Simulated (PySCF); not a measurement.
# AtS: changing the method, part 2 of 2

PySCF 2.14.0; each run moves one setting of the base script, with the edits that it forces. The steps go on from the part before.

## Step 5: Pw91 (UKS)

Edit 3 changes functional: none (Hartree–Fock) → pw91; SCF type: UHF → UKS; step after the SCF: mp2 → analyze.

input.py

```python
from pyscf import gto, dft

mol = gto.M(
    atom='At 0 0 0; S 0 0 2.531',
    basis='sbkjc',
    ecp={'At': 'sbkjc', 'S': 'sbkjc'},
    charge=0,
    spin=1,
    verbose=4,
)
mf = dft.UKS(mol, xc='pw91')
mf.kernel()
mf.mulliken_pop()
mf.dip_moment()
print('orbital energies (hartree):', [e[max(0, n-3):n+3].round(4) for e, n in zip(mf.mo_energy, mol.nelec)])
```

Started as:

```
$ python input.py
```

Log:

```text
[... 37 set-up lines left out, the same as in an earlier log ...]
XC functionals = pw91
    J. P. Perdew. In P. Ziesche and H. Eschrig, editors, Proceedings of the 75. WE-Heraeus-Seminar and 21st Annual International Symposium on Electronic Structure of Solids, 11. Berlin, 1991. Akademie Verlag.
    J. P. Perdew, J. A. Chevary, S. H. Vosko, K. A. Jackson, M. R. Pederson, D. J. Singh, and C. Fiolhais.,  Phys. Rev. B 46, 6671 (1992)
    J. P. Perdew, J. A. Chevary, S. H. Vosko, K. A. Jackson, M. R. Pederson, D. J. Singh, and C. Fiolhais.,  Phys. Rev. B 48, 4978 (1993)
    J. P. Perdew. In P. Ziesche and H. Eschrig, editors, Proceedings of the 75. WE-Heraeus-Seminar and 21st Annual International Symposium on Electronic Structure of Solids, 11. Berlin, 1991. Akademie Verlag.
    J. P. Perdew, J. A. Chevary, S. H. Vosko, K. A. Jackson, M. R. Pederson, D. J. Singh, and C. Fiolhais.,  Phys. Rev. B 46, 6671 (1992)
    J. P. Perdew, J. A. Chevary, S. H. Vosko, K. A. Jackson, M. R. Pederson, D. J. Singh, and C. Fiolhais.,  Phys. Rev. B 48, 4978 (1993)
[... 11 set-up lines left out, the same as in an earlier log ...]
init E= -20.9347107896659
[... the frontier-level lines of each cycle are left out ...]

cycle= 1 E= -21.1426187981301  delta_E= -0.208  |g|= 0.361  |ddm|= 1.97
cycle= 2 E= -20.6004042905757  delta_E= 0.542  |g|= 0.702  |ddm|= 1.82
cycle= 3 E= -21.1929373552136  delta_E= -0.593  |g|= 0.241  |ddm|= 1.74
cycle= 4 E= -21.2708685553122  delta_E= -0.0779  |g|= 0.0305  |ddm|= 0.487
cycle= 5 E= -21.2718995111426  delta_E= -0.00103  |g|= 0.00335  |ddm|= 0.0576
cycle= 6 E= -21.2719148249306  delta_E= -1.53e-05  |g|= 0.0007  |ddm|= 0.00894
cycle= 7 E= -21.2719155592659  delta_E= -7.34e-07  |g|= 6.14e-05  |ddm|= 0.00192
cycle= 8 E= -21.2719155762744  delta_E= -1.7e-08  |g|= 3.31e-05  |ddm|= 0.00044
cycle= 9 E= -21.2719155782941  delta_E= -2.02e-09  |g|= 3.96e-06  |ddm|= 0.000146
cycle= 10 E= -21.2719155783379  delta_E= -4.38e-11  |g|= 1.35e-06  |ddm|= 7.66e-05
Extra cycle  E= -21.2719155783582  delta_E= -2.03e-11  |g|= 2.15e-06  |ddm|= 7.59e-05
converged SCF energy = -21.2719155783582  <S^2> = 0.75130007  2S+1 = 2.0012996
 ** Mulliken pop       alpha | beta **
pop of  0 At 6s        0.97734 | 0.97684
pop of  0 At 7s        0.02030 | 0.02000
pop of  0 At 6px       0.88004 | 0.87889
pop of  0 At 6py       0.88639 | 0.67406
pop of  0 At 6pz       0.51885 | 0.54932
pop of  0 At 7px       0.12007 | 0.12110
pop of  0 At 7py       0.11371 | 0.09738
pop of  0 At 7pz      -0.00860 | -0.00541
pop of  1 S 3s        0.82003 | 0.81616
pop of  1 S 4s        0.19039 | 0.19211
pop of  1 S 3px       0.72540 | 0.71779
pop of  1 S 3py       0.75469 | 0.15241
pop of  1 S 3pz       0.39486 | 0.36744
pop of  1 S 4px       0.27449 | 0.28201
pop of  1 S 4py       0.24521 | 0.07635
pop of  1 S 4pz       0.08683 | 0.08353
In total             7.00000 | 6.00000
 ** Mulliken atomic charges   ( Nelec_alpha | Nelec_beta ) **
charge of  0At =      0.17972  (     3.50810      3.31219 )
charge of  1S =     -0.17972  (     3.49190      2.68781 )
Dipole moment(X, Y, Z, Debye):  0.00000, -0.00000, -1.85119
orbital energies (hartree): [array([-0.2851, -0.2462, -0.2163, -0.1567,  0.0936,  0.1083]), array([-0.2836, -0.2807, -0.2075, -0.2056, -0.1479,  0.0957])]
```

It took 1.4 s on 1 thread, shared host.

Outcome: E(SCF) = -21.271916 Eh, 10 cycles, ⟨S²⟩ = 0.751, μ = 1.85 D.

## Step 6: CASCI (ROHF)

Edit 4 changes step after the SCF: mp2 → casci; SCF type: UHF → ROHF; active space: none → 7 electrons in 6 orbitals.

input.py

```python
from pyscf import gto, scf, mcscf

mol = gto.M(
    atom='At 0 0 0; S 0 0 2.531',
    basis='sbkjc',
    ecp={'At': 'sbkjc', 'S': 'sbkjc'},
    charge=0,
    spin=1,
    verbose=4,
)
mf = scf.ROHF(mol)
mf.kernel()
mc = mcscf.CASCI(mf, 6, 7)
mc.kernel()
mc.analyze()
mf.dip_moment()
print('orbital energies (hartree):', mf.mo_energy[..., max(0, mol.nelec[1]-3):mol.nelec[0]+3].round(4))
```

Started as:

```
$ python input.py
```

Log:

```text
[... 20 set-up lines left out, the same as in an earlier log ...]
******** <class 'pyscf.scf.rohf.ROHF'> ********
method = ROHF
[... 12 set-up lines left out, the same as in an earlier log ...]
num. doubly occ = 6  num. singly occ = 1
[... 1 set-up line left out, the same as in an earlier log ...]
init E= -20.1389548515478
  HOMO = -0.130780364124385  LUMO = -0.0024497685369802  gap/eV = 3.49205
cycle= 1 E= -20.7648228271403  delta_E= -0.626  |g|= 0.232  |ddm|= 1.79
  HOMO = -0.307250043801445  LUMO = -0.0439275469323763  gap/eV = 7.16537
cycle= 2 E= -20.7764660701222  delta_E= -0.0116  |g|= 0.171  |ddm|= 0.529
  HOMO = -0.23092819927539  LUMO = -0.0189833683828458  gap/eV = 5.76731
cycle= 3 E= -20.8004080481195  delta_E= -0.0239  |g|= 0.0438  |ddm|= 0.306
  HOMO = -0.228676632901436  LUMO = -0.0113556246258657  gap/eV = 5.91361
cycle= 4 E= -20.8028432064995  delta_E= -0.00244  |g|= 0.0197  |ddm|= 0.0907
  HOMO = -0.231113486797788  LUMO = -0.0133048660935413  gap/eV = 5.92687
cycle= 5 E= -20.8034626521665  delta_E= -0.000619  |g|= 0.00464  |ddm|= 0.0589
  HOMO = -0.230315632038289  LUMO = -0.0132572742137673  gap/eV = 5.90646
cycle= 6 E= -20.8034939326986  delta_E= -3.13e-05  |g|= 0.000829  |ddm|= 0.0149
  HOMO = -0.230146233269087  LUMO = -0.0132204107224205  gap/eV = 5.90285
cycle= 7 E= -20.8034952905784  delta_E= -1.36e-06  |g|= 0.0003  |ddm|= 0.00489
  HOMO = -0.230131263173766  LUMO = -0.0132205495194178  gap/eV = 5.90244
cycle= 8 E= -20.8034955949382  delta_E= -3.04e-07  |g|= 7.42e-05  |ddm|= 0.00186
  HOMO = -0.230113478218341  LUMO = -0.0132197078962033  gap/eV = 5.90198
cycle= 9 E= -20.8034956114247  delta_E= -1.65e-08  |g|= 6.47e-06  |ddm|= 0.00032
  HOMO = -0.230110207619564  LUMO = -0.0132182811434725  gap/eV = 5.90193
cycle= 10 E= -20.8034956115029  delta_E= -7.83e-11  |g|= 9.08e-07  |ddm|= 2.46e-05
  HOMO = -0.230110984929329  LUMO = -0.0132185179271074  gap/eV = 5.90194
Extra cycle  E= -20.8034956115038  delta_E= -8.6e-13  |g|= 6.02e-07  |ddm|= 3.06e-06
converged SCF energy = -20.8034956115038

******** <class 'pyscf.mcscf.casci.CASCI'> ********
CAS (4e+3e, 6o), ncore = 3, nvir = 7
natorb = False
canonicalization = True
sorting_mo_energy = False
******** <class 'pyscf.fci.direct_spin1.FCISolver'> ********
max. cycles = 200
conv_tol = 1e-08
davidson only = False
linear dependence = 1e-12
level shift = 0.001
max iter space = 12
nroots = 1
pspace_size = 400
spin = None
Density matrix diagonal elements [1.99918425e+00 1.99793323e+00 1.99362583e+00 1.00007170e+00
 8.55558204e-03 6.29409540e-04]
CASCI converged
CASCI E = -20.8050294557831  E(CI) = -8.41119340059552  S^2 = 0.7500000
Natural occ [1.99933328e+00 1.99793339e+00 1.99347680e+00 1.00007153e+00
 9.11706575e-03 6.79258266e-05]
Natural orbital (expansion on meta-Lowdin AOs) in CAS space
               #1        #2        #3        #4        #5
0 At 6s         -0.00000   0.00000  -0.00000  -0.00000   0.09463
0 At 7s         -0.00000   0.00000  -0.00000  -0.00000   0.04838
0 At 6px        -0.13246   0.95625  -0.12847  -0.19048  -0.00000
0 At 6py         0.70031   0.18087   0.67922  -0.03603   0.00000
0 At 6pz         0.00000  -0.00000   0.00000  -0.00000   0.68264
0 At 7px        -0.01774   0.12110  -0.01341  -0.01215   0.00000
0 At 7py         0.09377   0.02291   0.07091  -0.00230  -0.00000
0 At 7pz         0.00000   0.00000   0.00000  -0.00000   0.06757
1 S 3s          -0.00000   0.00000  -0.00000   0.00000  -0.14705
1 S 4s           0.00000   0.00000   0.00000   0.00000  -0.00357
1 S 3px         -0.12544   0.18414   0.12923   0.94152   0.00000
1 S 3py          0.66318   0.03483  -0.68323   0.17808   0.00000
1 S 3pz         -0.00000   0.00000  -0.00000  -0.00000   0.65604
1 S 4px         -0.03075   0.04962   0.03398   0.20633   0.00000
1 S 4py          0.16256   0.00939  -0.17967   0.03903   0.00000
1 S 4pz         -0.00000   0.00000  -0.00000  -0.00000   0.25713
               #6
0 At 6s          0.00890
0 At 7s         -0.10596
0 At 6px         0.00000
0 At 6py        -0.00000
0 At 6pz        -0.05507
0 At 7px        -0.00000
0 At 7py         0.00000
0 At 7pz         0.99135
1 S 3s          -0.01034
1 S 4s           0.02068
1 S 3px          0.00000
1 S 3py         -0.00000
1 S 3pz         -0.04622
1 S 4px         -0.00000
1 S 4py         -0.00000
1 S 4pz          0.01466
<mo_coeff-mcscf|mo_coeff-hf>  1      1        0.99999955
<mo_coeff-mcscf|mo_coeff-hf>  2      2        0.99999954
<mo_coeff-mcscf|mo_coeff-hf>  3      3        0.99999999
<mo_coeff-mcscf|mo_coeff-hf>  4      4        1.00000000
<mo_coeff-mcscf|mo_coeff-hf>  5      5        1.00000000
<mo_coeff-mcscf|mo_coeff-hf>  6      6        1.00000000
<mo_coeff-mcscf|mo_coeff-hf>  7      7        1.00000000
<mo_coeff-mcscf|mo_coeff-hf>  8      8        1.00000000
<mo_coeff-mcscf|mo_coeff-hf>  9      9        1.00000000
<mo_coeff-mcscf|mo_coeff-hf>  10     10       1.00000000
<mo_coeff-mcscf|mo_coeff-hf>  11     11       1.00000000
<mo_coeff-mcscf|mo_coeff-hf>  12     12       1.00000000
<mo_coeff-mcscf|mo_coeff-hf>  13     13       1.00000000
<mo_coeff-mcscf|mo_coeff-hf>  14     14       1.00000000
<mo_coeff-mcscf|mo_coeff-hf>  15     15       1.00000000
<mo_coeff-mcscf|mo_coeff-hf>  16     16       1.00000000
** Largest CI components **
  [alpha occ-orbitals] [beta occ-orbitals]            CI coefficient
  [0 1 2 3]            [0 1 2]                         0.997701187779
 ** Mulliken pop on meta-lowdin orthogonal AOs  **
 ** Mulliken pop  **
pop of  0 At 6s           1.97747
pop of  0 At 7s           0.00517
pop of  0 At 6px          1.93122
pop of  0 At 6py          1.96687
pop of  0 At 6pz          1.04267
pop of  0 At 7px          0.03044
pop of  0 At 7py          0.02866
pop of  0 At 7pz          0.00124
pop of  1 S 3s            1.93449
pop of  1 S 4s            0.02674
pop of  1 S 3px           1.01902
pop of  1 S 3py           1.84403
pop of  1 S 3pz           0.99121
pop of  1 S 4px           0.05169
pop of  1 S 4py           0.11889
pop of  1 S 4pz           0.03017
 ** Mulliken atomic charges  **
charge of    0At =      0.01625
charge of    1S =     -0.01625
Mulliken spin population analysis on meta-Lowdin AOs:
 ** Mulliken pop on meta-lowdin orthogonal AOs  **
 ** Mulliken pop  **
pop of  0 At 6s          -0.00000
pop of  0 At 7s           0.00000
pop of  0 At 6px          0.03627
pop of  0 At 6py          0.00122
pop of  0 At 6pz          0.00000
pop of  0 At 7px          0.00015
pop of  0 At 7py          0.00000
pop of  0 At 7pz         -0.00000
pop of  1 S 3s           -0.00000
pop of  1 S 4s            0.00000
pop of  1 S 3px           0.88645
pop of  1 S 3py           0.03180
pop of  1 S 3pz           0.00000
pop of  1 S 4px           0.04257
pop of  1 S 4py           0.00153
pop of  1 S 4pz          -0.00000
 ** Mulliken atomic charges  **
charge of    0At =      6.96236
charge of    1S =      5.03764
spop of 0 At 6s        -0.00000
spop of 0 At 7s         0.00000
spop of 0 At 6px        0.03627
spop of 0 At 6py        0.00122
spop of 0 At 6pz        0.00000
spop of 0 At 7px        0.00015
spop of 0 At 7py        0.00000
spop of 0 At 7pz       -0.00000
spop of 1 S 3s         -0.00000
spop of 1 S 4s          0.00000
spop of 1 S 3px         0.88645
spop of 1 S 3py         0.03180
spop of 1 S 3pz         0.00000
spop of 1 S 4px         0.04257
spop of 1 S 4py         0.00153
spop of 1 S 4pz        -0.00000
Mulliken atomic spins:
spin of  0At =      0.03764
spin of  1S =      0.96236
Dipole moment(X, Y, Z, Debye):  0.00000,  0.00000, -1.13762
orbital energies (hartree): [-0.4388 -0.3977 -0.3538 -0.2301 -0.0132  0.2263  0.2364]
```

It took 0.91 s on 1 thread, shared host.

Result: E(SCF) = -20.803496 Eh (+0.0791 eV from the base), 10 cycles, E(CAS) − E(SCF) = -0.00153 Eh, μ = 1.14 D (of the SCF density).

Natural occupations of the active orbitals: 2.00, 2.00, 1.99, 1.00, 0.01, 0.00. All lie within 0.1 of a whole number.

## Step 7: Side by side

What follows sums up all 2 parts.

```
         run  E(SCF) (hartree)  from base (eV)  cycles  gap, α spin (eV)  SCF dipole (D)                after the SCF
        base        -20.806402               0      14              9.23            1.02    MP2 correlation -1.159 eV
 o3lyp (UKS)        -21.260294  not comparable      10              2.57            1.74                          n/a
  pbe0 (UKS)        -21.239785  not comparable      10              3.62            1.58                          n/a
  pw91 (UKS)        -21.271916  not comparable      10              1.62            1.85                          n/a
CASCI (ROHF)        -20.803496         +0.0791      10               n/a            1.14  CASCI correlation -0.042 eV
```

Wall time on 1 thread, shared host, start-up included: base 0.85 s; o3lyp (UKS) 1.4 s; pbe0 (UKS) 1.3 s; pw91 (UKS) 1.4 s; CASCI (ROHF) 0.91 s.

What this shows: The α-spin gap between the frontier levels is 1.6 eV with pw91 (0 % exact exchange) and 3.6 eV with pbe0 (25 %): exact exchange opens it. A lower total energy from another functional means nothing by itself.
